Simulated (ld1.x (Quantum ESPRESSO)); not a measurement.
# A PAW potential for La, from input to tests

Do these settings give a usable potential? It is generated, then checked for transferability, scattering, ghosts and hardness.

Program: ld1.x (Quantum ESPRESSO) 7.5. Reference atom: PBE, scalar-relativistic, spherical and spin-unpolarised. All values are calculated.

## 1. Starting point

Typed settings, in words:

```
element                 : lanthanum (La, Z = 57)
type                    : PAW
frozen core             : [Kr] 4d10
valence charge          : 11
reference configuration : 4f0 5s2 5p6 5d1 6s0.5 6p0 (charge +1.5)
partial waves           : 5s (bound): rcut 2.50, rcutus 3.25 bohr; 6s (bound): rcut 2.50, rcutus 3.25 bohr; 5p (bound): rcut 2.70, rcutus 3.35 bohr; 6p (bound, empty): rcut 2.70, rcutus 3.35 bohr; 5d (bound): rcut 1.90, rcutus 2.60 bohr; 5d channel at 2 Ry: rcut 1.90, rcutus 2.60 bohr; 4f (bound, empty): rcut 1.10, rcutus 1.50 bohr; 4f channel at 4.05 Ry: rcut 1.10, rcutus 1.50 bohr
local potential         : all-electron potential smoothed inside 2.50 bohr (lloc = -2)
core correction         : Bessel-smoothed model core, default radius (core density twice the valence density)
augmentation charge     : BESSEL, radius 1.25 bohr
```

The nodes and maxima of the atom's own shells, from an earlier all-electron run, set the scale for the radii.

All-electron outer shells of the reference configuration (PBE, scalar-relativistic, ld1.x):

```
shell  level (eV)  outermost node (bohr)  outermost maximum (bohr)
   4p     -209.17                   0.34                      0.63
   4d     -113.02                   0.32                      0.68
   5s      -48.02                   0.77                      1.41
   5p      -31.46                   0.83                      1.58
   4f      -13.45                      –                      0.75
   5d      -11.51                   0.95                      2.16
   6s      -10.87                   1.84                      3.51
   6p       -7.62                   2.15                      4.29
```

## 2. Generation

Input file La.in:

```
 &input
   title='La', zed=57., rel=1, dft='PBE', iswitch=3,
   config='[Xe] 4f0 5d1 6s0.5 6p0',
   nld=4, rlderiv=3.65, eminld=-6.0, emaxld=5.0, deld=0.02
 /
 &inputp
   pseudotype=3, lpaw=.true., tm=.true., lloc=-2, rcloc=2.50,
   nlcc=.true., new_core_ps=.true.,
   which_augfun='BESSEL', rmatch_augfun=1.25,
   file_pseudopw='La.UPF', file_wfcaegen='ae.wfc', file_wfcncgen='nc.wfc', file_beta='beta', file_chi='chi', file_wfcusgen='us.wfc'
 /
8
5S  1  0   2.00   0.00  2.50  3.25  0.0
6S  2  0   0.50   0.00  2.50  3.25  0.0
5P  2  1   6.00   0.00  2.70  3.35  0.0
6P  3  1   0.00   0.00  2.70  3.35  0.0
5D  3  2   1.00   0.00  1.90  2.60  0.0
5D  3  2   0.00   2.00  1.90  2.60  0.0
4F  4  3   0.00   0.00  1.10  1.50  0.0
4F  4  3   0.00   4.05  1.10  1.50  0.0
 &test
   configts(1)='4f0 5s2 5p6 5d1 6s0.5 6p0'
 /
```

The run is started by

```sh
ld1.x < La.in > La.out
```

Output in La.out (without the banner and most projector matrices):

```text
     Program LD1 v.7.5
     --------------------------- All-electron run ----------------------------

     La
     scalar relativistic calculation

     atomic number is 57.00
     dft =PBE   lsd =0 sic =0 latt =0  beta=0.20 tr2=1.0E-14
     Exchange-correlation= PBE
                           (   1   4   3   4   0   0   0)
     mesh =1253 r(mesh) = 100.17801 a.u. xmin = -7.00 dx = 0.01250
     1 Ry =  13.60569312 eV, c = 137.03599908

     n l     nl                  e(Ry)          e(Ha)          e(eV)
     1 0     1S 1( 2.00)     -2848.9409     -1424.4704    -38761.8152
     2 0     2S 1( 2.00)      -454.0895      -227.0448     -6178.2028
     2 1     2P 1( 6.00)      -407.0361      -203.5181     -5538.0086
     3 0     3S 1( 2.00)       -97.6558       -48.8279     -1328.6755
     3 1     3P 1( 6.00)       -82.6327       -41.3163     -1124.2751
     4 0     4S 1( 2.00)       -20.2590       -10.1295      -275.6374
     4 1     4P 1( 6.00)       -15.3740        -7.6870      -209.1736
     3 2     3D 1(10.00)       -61.0555       -30.5278      -830.7026
     5 0     5S 1( 2.00)        -3.5296        -1.7648       -48.0221
     5 1     5P 1( 6.00)        -2.3120        -1.1560       -31.4559
     4 2     4D 1(10.00)        -8.3065        -4.1532      -113.0153
     4 3     4F 1( 0.00)        -0.9888        -0.4944       -13.4536
     5 2     5D 1( 1.00)        -0.8462        -0.4231       -11.5131
     6 0     6S 1( 0.50)        -0.7986        -0.3993       -10.8660
     6 1     6P 1( 0.00)        -0.5603        -0.2802        -7.6238

     final scf error:  5.0E-15 reached in  23 iterations

     Etot =  -16985.786837 Ry,   -8492.893418 Ha, -231103.403156 eV

     Ekin =   17967.854234 Ry,    8983.927117 Ha,  244465.110782 eV
     Encl =  -41069.858402 Ry,  -20534.929201 Ha, -558783.890024 eV
     Eh   =    6521.971940 Ry,    3260.985970 Ha,   88735.948779 eV
     Exc  =    -405.754609 Ry,    -202.877304 Ha,   -5520.572693 eV

     normalization and overlap integrals

     s(1S/1S) =  1.000000  <r> =   0.0251  <r2> =    0.0009  r(max) =   0.0161
     s(2S/2S) =  1.000000  <r> =   0.1074  <r2> =    0.0136  r(max) =   0.0914
     s(2P/2P) =  1.000000  <r> =   0.0942  <r2> =    0.0108  r(max) =   0.0729
     s(3S/3S) =  1.000000  <r> =   0.2852  <r2> =    0.0929  r(max) =   0.2610
     s(3P/3P) =  1.000000  <r> =   0.2832  <r2> =    0.0930  r(max) =   0.2546
     s(4S/4S) =  1.000000  <r> =   0.6542  <r2> =    0.4826  r(max) =   0.6108
     s(4P/4P) =  1.000000  <r> =   0.6930  <r2> =    0.5458  r(max) =   0.6341
     s(3D/3D) =  1.000000  <r> =   0.2600  <r2> =    0.0797  r(max) =   0.2111
     s(5S/5S) =  1.000000  <r> =   1.5553  <r2> =    2.7146  r(max) =   1.4112
     s(5P/5P) =  1.000000  <r> =   1.7945  <r2> =    3.6394  r(max) =   1.5792
     s(4D/4D) =  1.000000  <r> =   0.7674  <r2> =    0.6828  r(max) =   0.6750
     s(4F/4F) =  1.000000  <r> =   1.1611  <r2> =    1.7781  r(max) =   0.7460
     s(5D/5D) =  1.000000  <r> =   2.6705  <r2> =    8.2951  r(max) =   2.1586
     s(6S/6S) =  1.000000  <r> =   3.9055  <r2> =   17.0464  r(max) =   3.5147
     s(6P/6P) =  1.000000  <r> =   4.7757  <r2> =   25.4773  r(max) =   4.2928

     ------------------------ End of All-electron run ------------------------

     --------------------- Generating PAW atomic setup --------------------

      Generating local potential from pseudized AE potential:
      Matching radius rcloc =   2.5000
      Enforcing V''(0)=0 (lloc=-2)

      Local pseudo, rcloc= 2.477 Estimated cut-off energy=     5.19 Ry

      Computing core charge for nlcc:

       r > 1.14 : true rho core
      Core charge pseudized with two Bessel functions
      Integrated core pseudo-charge :  21.02
      Wfc-us  5S rcutus= 3.261  Estimated cut-off energy=     5.58 Ry
      Wfc-us  6S rcutus= 3.261  Estimated cut-off energy=    11.43 Ry
      Wfc-us  5P rcutus= 3.343  Estimated cut-off energy=     7.93 Ry
      Wfc-us  6P rcutus= 3.343  Estimated cut-off energy=    14.95 Ry
      Wfc-us  5D rcutus= 2.604  Estimated cut-off energy=    16.76 Ry
      Wfc-us  5D rcutus= 2.604  Estimated cut-off energy=    30.37 Ry
      Wfc-us  4F rcutus= 1.502  Estimated cut-off energy=    69.76 Ry
      Wfc-us  4F rcutus= 1.502  Estimated cut-off energy=    62.48 Ry

     Required augmentation: BESSEL   radius:    1.250000
     Suggested rho cutoff for augmentation:  97.22 Ry

     Estimated PAW energy = -457.088172 Ryd

     The PAW screened D coefficients
    -1.07393     1.77463     0.00000     0.00000     0.00000     0.00000
     0.00000     0.00000
     1.77463     1.91302     0.00000     0.00000     0.00000     0.00000
     0.00000     0.00000
     0.00000     0.00000    -1.18711     0.65346     0.00000     0.00000
     0.00000     0.00000
     0.00000     0.00000     0.65346     0.40548     0.00000     0.00000
     0.00000     0.00000
     0.00000     0.00000     0.00000     0.00000    -0.10749    -0.12559
     0.00000     0.00000
     0.00000     0.00000     0.00000     0.00000    -0.12559    -0.66152
     0.00000     0.00000
     0.00000     0.00000     0.00000     0.00000     0.00000     0.00000
    -4.48704     0.33716
     0.00000     0.00000     0.00000     0.00000     0.00000     0.00000
     0.33716     0.49808

     The PAW descreened D coefficients (US)
     1.70243    -0.95685     0.00000     0.00000     0.00000     0.00000
     0.00000     0.00000
    -0.95685    -2.52321     0.00000     0.00000     0.00000     0.00000
     0.00000     0.00000
     0.00000     0.00000     2.33272    -1.48858     0.00000     0.00000
     0.00000     0.00000
     0.00000     0.00000    -1.48858    -3.76096     0.00000     0.00000
     0.00000     0.00000
     0.00000     0.00000     0.00000     0.00000    -0.07977    -0.54389
     0.00000     0.00000
     0.00000     0.00000     0.00000     0.00000    -0.54389    -1.76788
     0.00000     0.00000
     0.00000     0.00000     0.00000     0.00000     0.00000     0.00000
    -0.45745     2.68012
     0.00000     0.00000     0.00000     0.00000     0.00000     0.00000
     2.68012     2.21708

     ------------------- End of pseudopotential generation -------------------

     [... the all-electron block is printed once more ...]


     Computing logarithmic derivative in   3.67193
     Computing logarithmic derivative in   3.67193
     Computing the partial wave expansion
     R is outside the sphere for l=    0 j= 0.00
     R is outside the sphere for l=    0 j= 0.00
     R is outside the sphere for l=    1 j= 0.00
     R is outside the sphere for l=    1 j= 0.00
     R is outside the sphere for l=    2 j= 0.00
     R is outside the sphere for l=    2 j= 0.00
     R is outside the sphere for l=    3 j= 0.00
     R is outside the sphere for l=    3 j= 0.00

     ---------------------- Testing the pseudopotential ----------------------

     La
     scalar relativistic calculation

     atomic number is 57.00   valence charge is 11.00
     dft = SLA  PW   PBX  PBC   lsd =0 sic =0 latt =0  beta=0.20 tr2=1.0E-14
     mesh =1253 r(mesh) = 100.17801 xmin = -7.00 dx = 0.01250

     n l     nl             e AE (Ry)        e PS (Ry)    De AE-PS (Ry)
     4 3     4F   1( 0.00)       -0.98882       -0.98879       -0.00003
     1 0     5S   1( 2.00)       -3.52956       -3.52953       -0.00002
     2 1     5P   1( 6.00)       -2.31197       -2.31195       -0.00002
     3 2     5D   1( 1.00)       -0.84620       -0.84619       -0.00001
     2 0     6S   1( 0.50)       -0.79864       -0.79864        0.00000
     3 1     6P   1( 0.00)       -0.56034       -0.56035        0.00001

     eps = 2.4E-15  iter =  6

     Etot =  -16985.786837 Ry,   -8492.893418 Ha, -231103.403156 eV
     Etotps =  -457.088169 Ry,    -228.544085 Ha,   -6219.001362 eV

     Ekin =     106.397865 Ry,      53.198932 Ha,    1447.616697 eV
     Encl =    -200.250804 Ry,    -100.125402 Ha,   -2724.550988 eV
     Ehrt =      42.519455 Ry,      21.259728 Ha,     578.506657 eV
     Ecxc =    -405.754685 Ry,    -202.877343 Ha,   -5520.573728 eV
     (Ecc =     -57.184991 Ry,     -28.592495 Ha,    -778.041434 eV)

     ---------------------- End of pseudopotential test ----------------------
```

Run time: 2.9 s. Hardware: 1 thread of Intel Xeon Platinum 8488C, shared host. This counts the later configuration tests of the new file too.

Partial waves on a coarse radial grid (AE all-electron, PS pseudo):

```
r (bohr)    6s AE    6s PS   4f AE   4f PS
   0.168   0.1004   0.2764  0.1409  0.0027
   0.335  -0.0246   0.5271  0.5206  0.0374
   0.503  -0.1941   0.7336  0.8021  0.1524
   0.670  -0.0925   0.8770  0.9141  0.3514
   0.838   0.1000   0.9497  0.9114  0.5721
   1.005   0.2458   0.9487  0.8529  0.7195
   1.172   0.3070   0.8800  0.7737  0.7487
   1.340   0.2913   0.7540  0.6905  0.6905
   1.508   0.2205   0.5870  0.6104  0.6104
   1.675   0.1181   0.3983  0.5364  0.5364
   1.842   0.0020   0.2044  0.4693  0.4693
   2.010  -0.1153   0.0193  0.4090  0.4090
   2.178  -0.2247  -0.1445  0.3557  0.3557
   2.345  -0.3207  -0.2795  0.3093  0.3093
   2.512  -0.4018  -0.3851  0.2689  0.2689
   2.680  -0.4677  -0.4634  0.2336  0.2336
   2.848  -0.5186  -0.5186  0.2030  0.2030
   3.015  -0.5554  -0.5557  0.1766  0.1766
   3.182  -0.5798  -0.5798  0.1538  0.1538
   3.350  -0.5933  -0.5933  0.1338  0.1338
   3.518  -0.5974  -0.5974  0.1165  0.1165
   3.685  -0.5936  -0.5936  0.1015  0.1015
   3.852  -0.5833  -0.5833  0.0885  0.0885
   4.020  -0.5677  -0.5677  0.0771  0.0771
   4.188  -0.5479  -0.5479  0.0671  0.0671
   4.355  -0.5252  -0.5252  0.0585  0.0585
```

## 3. Transferability test

Input file La.test.in:

```
 &input
   title='La', zed=57., rel=1, dft='PBE', iswitch=2,
   config='[Xe] 4f0 5d1 6s0.5 6p0'
 /
 &test
   file_pseudo='La.UPF', nconf=8,
   configts(1)='4f0 5s2 5p6 5d1 6s0.5 6p0',
   configts(2)='4f0 5s2 5p6 5d1 6s2 6p0',
   configts(3)='4f0 5s2 5p6 5d1 6s1 6p0',
   configts(4)='4f0 5s2 5p6 5d1 6s0 6p0',
   configts(5)='4f0 5s2 5p6 5d1.5 6s1.5 6p0',
   configts(6)='4f0 5s2 5p6 5d1 6s0 6p1',
   configts(7)='4f0 5s2 5p6 5d1 6s0 6p2',
   configts(8)='4f0 5s1 5p6 5d1 6s2 6p0'
 /
```

The run is started by

```sh
ld1.x < La.test.in > La.test.out
```

La.test.out, the pseudopotential blocks:

```text
     ---------------------- Testing the pseudopotential ----------------------

     La
     scalar relativistic calculation

     atomic number is 57.00   valence charge is 11.00
     dft =SLA  PW   PBX  PBC   lsd =0 sic =0 latt =0  beta=0.20 tr2=1.0E-14
     mesh =1253 r(mesh) = 100.17801 xmin = -7.00 dx = 0.01250

     n l     nl             e AE (Ry)        e PS (Ry)    De AE-PS (Ry)
     4 3     4F   1( 0.00)       -0.98882       -0.98879       -0.00003
     1 0     5S   1( 2.00)       -3.52956       -3.52953       -0.00002
     2 1     5P   1( 6.00)       -2.31197       -2.31195       -0.00002
     3 2     5D   1( 1.00)       -0.84620       -0.84619       -0.00001
     2 0     6S   1( 0.50)       -0.79864       -0.79864        0.00000
     3 1     6P   1( 0.00)       -0.56034       -0.56035        0.00001

     eps = 2.4E-15  iter =  6

     Etot =  -16985.786837 Ry,   -8492.893418 Ha, -231103.403156 eV
     Etotps =  -457.088169 Ry,    -228.544085 Ha,   -6219.001362 eV

     Ekin =     106.397865 Ry,      53.198932 Ha,    1447.616696 eV
     Encl =    -200.250804 Ry,    -100.125402 Ha,   -2724.550987 eV
     Ehrt =      42.519455 Ry,      21.259728 Ha,     578.506657 eV
     Ecxc =    -405.754685 Ry,    -202.877343 Ha,   -5520.573728 eV
     (Ecc =     -57.184991 Ry,     -28.592495 Ha,    -778.041434 eV)

     ---------------------- End of pseudopotential test ----------------------
```

7 tests gave no usable energy difference (4f0 5s2 5p6 5d1 6s2 6p0; 4f0 5s2 5p6 5d1 6s1 6p0; 4f0 5s2 5p6 5d1 6s0 6p0; 4f0 5s2 5p6 5d1.5 6s1.5 6p0; others); the test run stopped with "negative rho".

## 4. Scattering by logarithmic derivatives

Taken from the files of the generation run. The phase is arctan(r·u′/u) with u = r·R, unwrapped, with energies in Ry. A pole is an energy at which the radial function vanishes at the test radius. The pseudo phase is shifted by a multiple of π to meet the all-electron one at the reference energy. Levels narrower than the energy grid can be missing from the poles. Left out: p, where the overlap operator is not positive , so their phases aren't trusted. The last column is the largest difference on the grid between −1 and +1 Ry.

| channel | radius (bohr) | reference (Ry) | poles AE | poles PS | window around the reference with phases within 0.05 rad (Ry) | largest difference near zero (rad) |
| --- | --- | --- | --- | --- | --- | --- |
| s | 3.67 | -0.80 | -3.51, 0.54 | -3.51, 0.50, 3.62 | below 1.5 | 0.011 |
| d | 3.67 | -0.85 | -0.52, 2.97 | -0.52, 2.96 | below 4.5 | 0.007 |
| f | 3.67 | -0.99 | -0.97, 1.47 | -0.97, 1.52 | below 0.1 | 0.085 |

Phases (rad) along the scan:

| E (Ry) | f AE | f PS | s AE | s PS |
| --- | --- | --- | --- | --- |
| -6.00 | 1.457 | 1.457 | 1.445 | 1.445 |
| -5.48 | 1.452 | 1.452 | 1.437 | 1.437 |
| -4.96 | 1.445 | 1.445 | 1.427 | 1.427 |
| -4.44 | 1.438 | 1.438 | 1.415 | 1.415 |
| -3.92 | 1.429 | 1.429 | 1.393 | 1.393 |
| -3.40 | 1.417 | 1.417 | -1.718 | -1.718 |
| -2.88 | 1.403 | 1.403 | -1.772 | -1.773 |
| -2.36 | 1.383 | 1.383 | -1.817 | -1.818 |
| -1.84 | 1.354 | 1.354 | -1.897 | -1.898 |
| -1.32 | 1.296 | 1.297 | -2.112 | -2.113 |
| -0.80 | -1.836 | -1.835 | -3.348 | -3.348 |
| -0.28 | -2.046 | -2.038 | -4.451 | -4.453 |
| 0.24 | -3.019 | -2.935 | -4.655 | -4.659 |
| 0.76 | -4.418 | -4.390 | -4.747 | -4.758 |
| 1.28 | -4.665 | -4.654 | -4.819 | -4.851 |
| 1.80 | -4.781 | -4.771 | -4.913 | -5.054 |
| 2.32 | -4.906 | -4.894 | -5.129 | -6.962 |
| 2.84 | -5.273 | -5.238 | -6.362 | -7.696 |
| 3.36 | -7.229 | -7.212 | -7.494 | -7.818 |
| 3.88 | -7.663 | -7.663 | -7.690 | -7.885 |
| 4.40 | -7.772 | -7.771 | -7.767 | -7.947 |
| 4.92 | -7.828 | -7.827 | -7.812 | -8.044 |

## 5. Plane-wave convergence, by spherical Bessel functions

This step uses the generator's waves and projectors in a separate script. Basis: spherical Bessel functions vanishing at 20 bohr, q² up to the cutoff; potential fixed at the reference.

No cutoffs are read. The overlap operator is not positive in p (lowest eigenvalue -0.199), so the test is not defined there. The ghost test is not conclusive.

## 6. Results

| quantity | value |
| --- | --- |
| cutoffs | not determined |
| bound ghosts | not determined |
| configuration tests | no usable energy difference |
| largest phase difference near zero energy, channels read | 0.085 rad |
| lowest eigenvalue of the overlap (Bessel basis) | -0.199 (p) |

In words: The overlap operator is not positive definite in p, so a plane-wave run would break down once the basis is large enough. The test run broke off, so later configurations gave nothing; no test gave an energy difference. No cutoffs are read. Ghosts could not be judged. Near zero energy the largest phase difference among the channels read is 0.08 rad, in the f channel.
